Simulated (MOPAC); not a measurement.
# Two attempts at C4HF5 (SMILES FC(F)=CC(F)=C(F)F)

Wanted: energy and gradient of C4HF5, RM1.

The calculation is run with MOPAC 23.2.5.

**1. The structure to begin with**

C4HF5 has 10 atoms, charge 0, and is taken as a singlet. SMILES: `FC(F)=CC(F)=C(F)F`. Geometry: a rough force-field guess. This is one conformer, not always the lowest.

Bond lengths: F1–C2 1.375 Å, C2–F3 1.342 Å, C2–C4 1.332 Å, C4–C5 1.422 Å, C5–F6 1.401 Å, C5–C7 1.294 Å, C7–F8 1.347 Å, C7–F9 1.364 Å, C4–H10 1.079 Å. Some angles: F1–C2–F3 118.1°, F1–C2–C4 119.3°, F3–C2–C4 122.2°, C2–C4–C5 127.3°, C4–C5–F6 113.0°, C4–C5–C7 128.3°, F6–C5–C7 118.6°, C5–C7–F8 121.8°, C5–C7–F9 121.6°, F8–C7–F9 116.6°.

**2. The input as first written**

Input file calc.mop:

```
RM1 ITRY=1 1SCF GRADIENTS PL THREADS=1 AUX(PRECISION=6)
C4HF5 gradient

F     0.000000  0    0.000000  0    0.000000  0   0   0   0
C     1.374856  1    0.000000  0    0.000000  0   1   0   0
F     1.341975  1  118.140420  1    0.000000  0   2   1   0
C     1.331920  1  122.214180  1 -173.335450  1   2   3   1
C     1.421660  1  127.268570  1  177.352130  1   4   2   3
F     1.400519  1  112.985600  1 -144.567260  1   5   4   2
C     1.293925  1  118.555670  1  176.163320  1   5   6   4
F     1.347120  1  121.836780  1 -176.245340  1   7   5   6
F     1.364412  1  121.571570  1    2.928550  1   7   5   6
H     1.079306  1  116.965130  1   -2.297060  1   4   2   3
```

Run with:

```
$ mopac calc.mop
```

calc.out:

```text
MOPAC v23.2.5
RM1 CALCULATION RESULTS

 *  RM1        - The RM1 Hamiltonian to be used
 *  1SCF       - DO 1 SCF AND THEN STOP
 *  THREADS=1  - MULTI-THREADING NOT USED
 *  ITRY=      - DO A MAXIMUM OF     1 ITERATIONS FOR SCF
 *  AUX        - OUTPUT AUXILIARY INFORMATION
 *  GRADIENTS  - ALL GRADIENTS TO BE PRINTED
 *  PL         - MONITOR CONVERGENCE IN DENSITY MATRIX
RM1 ITRY=1 1SCF GRADIENTS PL THREADS=1 AUX(PRECISION=6)
 C4HF5 gradient

[... 33 lines left out ...]
     A FAILURE HAS OCCURRED, TREAT RESULTS WITH CAUTION!!
      ++++----**** FAILED TO ACHIEVE SCF. ****----++++
[... 3 lines left out ...]
 FOR SOME REASON THE SCF CALCULATION FAILED.
[... 2 lines left out ...]
 TRY TO FIND THE REASON FOR THE FAILURE BY USING 'PL'.
[... 3 lines left out ...]
 CLOSED-SHELL ORGANIC MOLECULES SHOULD HAVE GOOD SCF CONVERGENCE,
[... 12 lines left out ...]
          THE SCF CALCULATION FAILED.

          UNABLE TO ACHIEVE SELF-CONSISTENCE

 *                                                                            *
 *     Error and normal termination messages reported in this calculation     *
 *                                                                            *
 * THE SCF CALCULATION FAILED.                                                *
 * UNABLE TO ACHIEVE SELF-CONSISTENCE                                         *
 * JOB ENDED NORMALLY                                                         *
 *                                                                            *

 TOTAL JOB TIME:             0.02 SECONDS

 == MOPAC DONE ==
```

Run time: 0.02 s. Hardware: 1 thread of Arm Neoverse N1, shared host.

**3. What went wrong**

The iterations ended before the threshold was met.

The log says `THE SCF CALCULATION FAILED.`. The cause is that the iteration cap is too low for convergence. 

**4. Second attempt**

Input file job.mop:

```
RM1 GRADIENTS 1SCF DISP BONDS AUX(PRECISION=6) T=10M THREADS=1
RM1 gradient

F     -0.639000 1    -0.832100 1    -1.754300 1
C      0.378400 1     0.074200 1    -1.570600 1
F      1.095000 1     0.447100 1    -2.642200 1
C      0.535300 1     0.645500 1    -0.377700 1
C     -0.197000 1     0.373500 1     0.810100 1
F     -0.409000 1     1.513800 1     1.595100 1
C     -0.600000 1    -0.770800 1     1.260000 1
F     -0.364500 1    -1.918600 1     0.595300 1
F     -1.272000 1    -0.876900 1     2.442700 1
H      1.297900 1     1.404800 1    -0.295200 1
```

Run with:

```
$ mopac job.mop
```

job.out:

```text
MOPAC v23.2.5
RM1 CALCULATION RESULTS
[...]
           Empirical Formula: C4 H F5  =    10 atoms
      MOLECULAR POINT GROUP   :   C1
[...]
     SCF FIELD WAS ACHIEVED
[...]
                              SUM =       -183.28708 KCAL/MOL = FINAL HEAT OF FORMATION
          TOTAL ENERGY            =      -2950.35371 EV
          ELECTRONIC ENERGY       =      -9126.83325 EV
          CORE-CORE REPULSION     =       6176.47954 EV
          COSMO AREA              =        139.79 SQUARE ANGSTROMS
          COSMO VOLUME            =        129.49 CUBIC ANGSTROMS
          GRADIENT NORM           =        289.98799          =       91.70225 PER ATOM
          IONIZATION POTENTIAL    =         10.355636 EV
          HOMO LUMO ENERGIES (EV) =        -10.356 -0.893
          NO. OF FILLED LEVELS    =         26
          MOLECULAR WEIGHT        =        144.0439         POINT GROUP:  C1
[...]
                             CARTESIAN COORDINATES
   1    F       -0.639000000    -0.832100000    -1.754300000
   2    C        0.378400000     0.074200000    -1.570600000
   3    F        1.095000000     0.447100000    -2.642200000
   4    C        0.535300000     0.645500000    -0.377700000
   5    C       -0.197000000     0.373500000     0.810100000
   6    F       -0.409000000     1.513800000     1.595100000
   7    C       -0.600000000    -0.770800000     1.260000000
   8    F       -0.364500000    -1.918600000     0.595300000
   9    F       -1.272000000    -0.876900000     2.442700000
  10    H        1.297900000     1.404800000    -0.295200000
           Empirical Formula: C4 H F5  =    10 atoms
[...]
              NET ATOMIC CHARGES AND DIPOLE CONTRIBUTIONS
  ATOM NO.   TYPE          CHARGE      No. of ELECS.   s-Pop       p-Pop
    1          F          -0.155645        7.1556     1.92686     5.22878
    2          C           0.393500        3.6065     1.13850     2.46800
    3          F          -0.135687        7.1357     1.91707     5.21862
    4          C          -0.249126        4.2491     1.15853     3.09060
    5          C           0.107912        3.8921     1.12497     2.76712
    6          F          -0.156075        7.1561     1.93184     5.22424
    7          C           0.299641        3.7004     1.12114     2.57922
    8          F          -0.136224        7.1362     1.91828     5.21794
    9          F          -0.139130        7.1391     1.92357     5.21556
   10          H           0.170835        0.8292     0.82917
 DIPOLE           X         Y         Z       TOTAL
 POINT-CHG.     1.333     0.642    -0.710     1.641
 HYBRID        -0.148    -0.239    -0.082     0.293
 SUM            1.185     0.403    -0.791     1.481
[...]
 * JOB ENDED NORMALLY *
[...]
```

Wall time 0.04 s (1 thread of Arm Neoverse N1, shared host).

**5. What came out**

Level: RM1.

```
                                 quantity            value
                             total energy    -108.42350 Eh
                            dipole moment           1.48 D
                              HOMO energy        -10.36 eV
                              LUMO energy         -0.89 eV
                            HOMO–LUMO gap          9.46 eV
heat of formation at this unrelaxed shape  -183.3 kcal/mol
                 largest force on an atom       7.027 eV/Å
```

The largest force is 7.03 eV/Å: the shape isn't a stationary point for this species at this level.
